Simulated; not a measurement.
**H4N2Si2: relaxing the atoms, harmonic vibrations and batch in weak fields**

Aim: for H4N2Si2, 3 runs in a chain (relaxing the atoms, harmonic vibrations and batch in weak fields).

Computed with an electronic-structure code (CCSD(T) on Hartree-Fock, Gaussian basis aug-cc-pVDZ, unless a step's input says otherwise).

### Step 1. The structure to begin with

Bond lengths: Si1–N3 1.741 Å, Si2–N3 1.741 Å, Si1–N4 1.741 Å, Si2–N4 1.741 Å, Si1–H5 1.479 Å, Si1–H6 1.471 Å, Si2–H7 1.479 Å, Si2–H8 1.471 Å. Angles: N3–Si2–N4 65.4°, N3–Si2–H7 119.6°, N3–Si2–H8 117.4°, N4–Si2–H7 119.6°, N4–Si2–H8 117.4°, H7–Si2–H8 110.9°, N3–Si1–N4 65.4°, N3–Si1–H5 119.6°, N3–Si1–H6 117.4°, N4–Si1–H5 119.6°, N4–Si1–H6 117.4°, H5–Si1–H6 110.9°, Si1–N3–Si2 98.9°, Si1–N4–Si2 98.9°.

As a file:

```xyz
8

Si    1.3251   -0.0024    0.1437
Si   -1.3205    0.0072    0.1398
N     0.0066    0.9449   -0.4844
N    -0.0002   -0.9355   -0.4912
H     1.5922   -0.0087    1.5983
H     2.5824   -0.0042   -0.6206
H    -1.5920    0.0029    1.5936
H    -2.5755    0.0146   -0.6282
```

### Step 2. Relaxing the atoms: H4N2Si2

Contents of input.yaml:

```yaml
relax:
  f_tol: 0.001
  max_steps: 200
crystal:
  periodic: [false, false, false]
  atoms:
    - { symbol: Si, position_ang: [1.32511, -0.002416, 0.14371] }
    - { symbol: Si, position_ang: [-1.320539, 0.007231, 0.139809] }
    - { symbol: "N", position_ang: [0.006645, 0.944894, -0.484382] }
    - { symbol: "N", position_ang: [-0.000201, -0.935487, -0.491249] }
    - { symbol: H, position_ang: [1.59221, -0.00871, 1.598258] }
    - { symbol: H, position_ang: [2.582403, -0.004205, -0.620615] }
    - { symbol: H, position_ang: [-1.591968, 0.002918, 1.593564] }
    - { symbol: H, position_ang: [-2.575549, 0.014599, -0.628225] }
basis:
  gaussian: { orbitals: aug-cc-pVDZ }
hamiltonian:
  xc: hf
correlation:
  method: ccsd_t
```

Started as:

```bash
dft run input.yaml --threads 8 --pin off --max-ram 16384MiB --backend cpu --events-out ev --progress --plain --runs-dir out
```

The program printed, shortened:

```text
Warning: RAYON_NUM_THREADS=8 ignored (pool sized by the plan → 8); use --threads N
[...]
Functional definition: HF
[...]
1449 factors; integrals over basis functions are off by at most 4.2e-4 eV
[...]
mean field -18749.15381905 eV, -689.0186942173 hartree, gradient 1.3e-6 eV, S^2 0.000000; 0 other end points of the search recorded, 0 dependent functions left out; unrestricted orbitals would lower it
12 core orbitals not correlated: weight in the atoms' cores, before any rotation towards them, 1.000 or more for the frozen orbitals, at most 0.000 for the correlated occupied ones
reference -18749.15381905 eV, -689.0186942173 hartree; 11, 11 occupied and 113, 113 virtual orbitals, 1449 factors
second order -15.20782392 eV of doubles, -0.00000000 eV of singles
cycle   1  -15.20138026 eV  change    6.4e-3 eV  update   1.3e-1
[...]
perturbative correction -0.76478029 eV, -0.0281051573 hartree
[...]
relax step   1: F+E_penalty+E_count = -18765.94849421 eV  Δ(F+E_penalty+E_count) = +0.000e0 eV  max|allowed force component| = 1.496e0 eV/Å  Δτ_max = 0.0000 Å  (50 SCF iters, accepted)
[...]
relax step   6: F+E_penalty+E_count = -18766.06157454 eV  Δ(F+E_penalty+E_count) = -2.278e-4 eV  max|allowed force component| = 1.190e-3 eV/Å  Δτ_max = 0.0029 Å  (35 SCF iters, accepted)
[...]
relax step   7: F+E_penalty+E_count = -18766.06157530 eV  Δ(F+E_penalty+E_count) = -7.638e-7 eV  max|allowed force component| = 5.109e-4 eV/Å  Δτ_max = 0.0011 Å  (28 SCF iters, accepted)
1449 factors; integrals over basis functions are off by at most 4.5e-4 eV
mean field -18749.02028217 eV, -689.0137868275 hartree, gradient 4.9e-6 eV, S^2 0.000000; 1 other end points of the search recorded, 0 dependent functions left out; unrestricted orbitals would lower it
[...]
12 core orbitals not correlated: weight in the atoms' cores, before any rotation towards them, 1.000 or more for the frozen orbitals, at most 0.000 for the correlated occupied ones
reference -18749.02028217 eV, -689.0137868275 hartree; 11, 11 occupied and 113, 113 virtual orbitals, 1449 factors
second order -15.44610081 eV of doubles, -0.00000000 eV of singles
[...]
cycle  15  -16.22547230 eV  change    1.6e-6 eV  update   1.5e-6
[...]
perturbative correction -0.81582078 eV, -0.0299808609 hartree
[...]
Total energy: -18766.06157526 eV, -689.6400427974 hartree
Atom 0 at     1.346872    -0.002527     0.151827 Å, force     0.000196    -0.000004    -0.000063 eV/Å
Atom 1 at    -1.342325     0.007280     0.147860 Å, force    -0.000196    -0.000000    -0.000063 eV/Å
Atom 2 at     0.006791     0.962892    -0.538146 Å, force     0.000004     0.000460     0.000161 eV/Å
Atom 3 at    -0.000186    -0.953096    -0.545142 Å, force    -0.000004    -0.000457     0.000160 eV/Å
Atom 4 at     1.561469    -0.008701     1.628669 Å, force    -0.000344     0.000001     0.000413 eV/Å
Atom 5 at     2.623670    -0.004412    -0.605265 Å, force    -0.000053     0.000003    -0.000511 eV/Å
Atom 6 at    -1.561317     0.002688     1.624062 Å, force     0.000342    -0.000003     0.000414 eV/Å
Atom 7 at    -2.616864     0.014700    -0.612995 Å, force     0.000055     0.000001    -0.000511 eV/Å
Dipole moment:    -0.000644    -0.001579     0.432993 e Å
```

Wall time 2 min (8 threads of Intel Xeon 6975P-C (Granite Rapids), shared host); peak memory 2.1 GiB.

The steps of the relaxation:

| step | E - E(step 1) (eV) | largest force component (eV/Å) |
| --- | --- | --- |
| 1 | 0.0000 | 1.4957 |
| 2 | -0.0754 | 0.8524 |
| 3 | -0.1118 | 0.1171 |
| 4 | -0.1128 | 0.0307 |
| 5 | -0.1129 | 0.0651 |
| 6 | -0.1131 | 0.0012 |
| 7 | -0.1131 | 0.0005 |

Step 1 is the start.

Before: Bond lengths: Si1–N3 1.741 Å, Si2–N3 1.741 Å, Si1–N4 1.741 Å, Si2–N4 1.741 Å, Si1–H5 1.479 Å, Si1–H6 1.471 Å, Si2–H7 1.479 Å, Si2–H8 1.471 Å. Angles: N3–Si2–N4 65.4°, N3–Si2–H7 119.6°, N3–Si2–H8 117.4°, N4–Si2–H7 119.6°, N4–Si2–H8 117.4°, H7–Si2–H8 110.9°, N3–Si1–N4 65.4°, N3–Si1–H5 119.6°, N3–Si1–H6 117.4°, N4–Si1–H5 119.6°, N4–Si1–H6 117.4°, H5–Si1–H6 110.9°, Si1–N3–Si2 98.9°, Si1–N4–Si2 98.9°.

After: Bond lengths: Si1–N3 1.790 Å, Si2–N3 1.790 Å, Si1–N4 1.790 Å, Si2–N4 1.790 Å, Si1–H5 1.492 Å, Si1–H6 1.484 Å, Si2–H7 1.492 Å, Si2–H8 1.484 Å. Angles: Si1–N3–Si2 97.4°, N3–Si1–N4 64.7°, N3–Si1–H5 119.4°, N3–Si1–H6 116.6°, N4–Si1–H5 119.4°, N4–Si1–H6 116.6°, H5–Si1–H6 112.4°, N3–Si2–N4 64.7°, N3–Si2–H7 119.4°, N3–Si2–H8 116.6°, N4–Si2–H7 119.4°, N4–Si2–H8 116.6°, H7–Si2–H8 112.4°, Si1–N4–Si2 97.4°.

### Step 3. Harmonic vibrations

It takes the final geometry of step 2.

Contents of input.yaml:

```yaml
crystal:
  periodic: [false, false, false]
  atoms:
    - { symbol: Si, position_ang: [1.34687208, -0.00252684, 0.15182701] }
    - { symbol: Si, position_ang: [-1.34232493, 0.00728048, 0.14786032] }
    - { symbol: "N", position_ang: [0.00679129, 0.96289203, -0.53814608] }
    - { symbol: "N", position_ang: [-0.0001858, -0.95309627, -0.54514214] }
    - { symbol: H, position_ang: [1.5614686, -0.00870149, 1.62866861] }
    - { symbol: H, position_ang: [2.62367005, -0.00441235, -0.60526501] }
    - { symbol: H, position_ang: [-1.56131661, 0.00268806, 1.62406235] }
    - { symbol: H, position_ang: [-2.61686367, 0.01470039, -0.61299506] }
basis:
  gaussian: { orbitals: aug-cc-pVDZ }
hamiltonian:
  xc: hf
correlation:
  method: ccsd_t
phonons: {}
```

Started as:

```bash
dft run input.yaml --threads 8 --pin off --max-ram 16384MiB --backend cpu --events-out ev --progress --plain --runs-dir out
```

The program printed, shortened:

```text
Warning: RAYON_NUM_THREADS=8 ignored (pool sized by the plan → 8); use --threads N
[...]
[... 1 set-up line as earlier in the session ...]
[...]
1451 factors; integrals over basis functions are off by at most 2.9e-4 eV
[...]
mean field -18749.02028268 eV, -689.0137868460 hartree, gradient 1.4e-6 eV, S^2 0.000000; 0 other end points of the search recorded, 0 dependent functions left out; unrestricted orbitals would lower it
12 core orbitals not correlated: weight in the atoms' cores, before any rotation towards them, 1.000 or more for the frozen orbitals, at most 0.000 for the correlated occupied ones
reference -18749.02028268 eV, -689.0137868460 hartree; 11, 11 occupied and 113, 113 virtual orbitals, 1451 factors
second order -15.44610085 eV of doubles, -0.00000000 eV of singles
cycle   1  -15.33830014 eV  change    1.1e-1 eV  update   1.4e-1
[...]
perturbative correction -0.81582084 eV, -0.0299808628 hartree
[...]
reference -18749.01845064 eV, -689.0137195197 hartree; 11, 11 occupied and 113, 113 virtual orbitals, 1451 factors
second order -15.44792624 eV of doubles, -0.00000000 eV of singles
[...]
perturbative correction -0.81615168 eV, -0.0299930211 hartree
[...]
1451 factors; integrals over basis functions are off by at most 2.9e-4 eV
mean field -18749.02200571 eV, -689.0138501665 hartree, gradient 3.6e-6 eV, S^2 0.000000; 0 other end points of the search recorded, 0 dependent functions left out; unrestricted orbitals would lower it
12 core orbitals not correlated: weight in the atoms' cores, before any rotation towards them, 1.000 or more for the frozen orbitals, at most 0.000 for the correlated occupied ones
reference -18749.02200571 eV, -689.0138501665 hartree; 11, 11 occupied and 113, 113 virtual orbitals, 1451 factors
second order -15.44428091 eV of doubles, -0.00000000 eV of singles
[...]
cycle  10  -16.22387820 eV  change    1.7e-4 eV  update   1.4e-4
```

### Step 4. The output, continued

Output, continued, shortened:

```text
cycle  11  -16.22395987 eV  change   -8.2e-5 eV  update   8.4e-5
[...]
perturbative correction -0.81549235 eV, -0.0299687911 hartree
[...]
1451 factors; integrals over basis functions are off by at most 2.9e-4 eV
mean field -18749.02083617 eV, -689.0138071866 hartree, gradient 2.2e-6 eV, S^2 0.000000; 0 other end points of the search recorded, 0 dependent functions left out; unrestricted orbitals would lower it
12 core orbitals not correlated: weight in the atoms' cores, before any rotation towards them, 1.000 or more for the frozen orbitals, at most 0.000 for the correlated occupied ones
reference -18749.02083617 eV, -689.0138071866 hartree; 11, 11 occupied and 113, 113 virtual orbitals, 1451 factors
second order -15.44567294 eV of doubles, -0.00000000 eV of singles
[...]
perturbative correction -0.81570774 eV, -0.0299767065 hartree
[...]
Atom 0 at     1.346872    -0.002527     0.151827 Å, force     0.000196     0.000000    -0.000063 eV/Å
Atom 1 at    -1.342325     0.007280     0.147860 Å, force    -0.000196     0.000002    -0.000064 eV/Å
Atom 2 at     0.006791     0.962892    -0.538146 Å, force     0.000001     0.000458     0.000164 eV/Å
Atom 3 at    -0.000186    -0.953096    -0.545142 Å, force    -0.000002    -0.000461     0.000160 eV/Å
Atom 4 at     1.561469    -0.008701     1.628669 Å, force    -0.000344    -0.000000     0.000412 eV/Å
Atom 5 at     2.623670    -0.004412    -0.605265 Å, force    -0.000053     0.000002    -0.000511 eV/Å
Atom 6 at    -1.561317     0.002688     1.624062 Å, force     0.000343    -0.000003     0.000413 eV/Å
Atom 7 at    -2.616864     0.014700    -0.612995 Å, force     0.000055     0.000002    -0.000511 eV/Å
Dipole moment:    -0.000644    -0.001579     0.432993 e Å
Vibrations: 216.76 405.20 506.40 528.88 642.22 645.49 670.48 682.52 787.31 790.13 805.91 873.06 964.24 986.89 2220.83 2230.36 2275.60 2277.80 cm⁻¹, zero-point energy 1.147478 eV
```

Run time: 4.3 min. Hardware: 8 threads of Intel Xeon 6975P-C (Granite Rapids), shared host; peak memory 2.1 GiB.

Harmonic frequencies from the force constants, rigid motions projected out (i: imaginary):

```csv
mode,cm⁻¹
1,217
2,406
3,506
4,529
5,642
6,646
7,671
8,683
9,787
10,791
11,806
12,874
13,964
14,987
15,2221
16,2231
17,2276
18,2278
```

### Step 5. Batch in weak fields

It takes the final geometry of step 3.

input.yaml: that of step 3 with these lines changed.

```diff
@@ -1 +1,13 @@
+hamiltonian:
+  xc: hf
+  pseudopotentials: { paw: { folder: soft_1 } }
+correlation:
+  method: ccsd_t
+batch:
+  members: [f0p.yaml, f0m.yaml, f1p.yaml, f1m.yaml, f2p.yaml, f2m.yaml]
+output:
+  forces: true
+scf:
+  lower_state_search: "off"
+# f0m.yaml, one of 6 members:
 crystal:
@@ -12,7 +24,6 @@
 basis:
-  gaussian: { orbitals: aug-cc-pVDZ }
-hamiltonian:
-  xc: hf
-correlation:
-  method: ccsd_t
-phonons: {}
+  gaussian:
+    orbitals: aug-cc-pVDZ
+    point_charges:
+      - { charge: 2.500062, position_ang: [60.002264, 0.002353, 0.156359] }
+      - { charge: -2.500062, position_ang: [-59.997736, 0.002353, 0.156359] }
```

The program printed:

```text
Error: member 0 of the batch: invalid value for `basis.gaussian`: such a run doesn't read hamiltonian.pseudopotentials.paw; remove what it names
```

It took 0.02 s on 8 threads of Intel Xeon 6975P-C (Granite Rapids), shared host; peak memory 0.034 GiB.

The program refused the input.

### Step 6. Summary of results

```
step  energy above the lowest (eV)  charge  2S+1 typed  ⟨S²⟩  dipole (D)     time
   2                         0.000       0           1  0.00        2.08    2 min
   3                         0.000       0           1  0.00        2.08  4.3 min
```

```
                     quantity             value
harmonic frequencies (step 3)  217 to 2278 cm⁻¹
   zero-point energy (step 3)          1.148 eV
```

In step 3 all modes are real: a minimum.
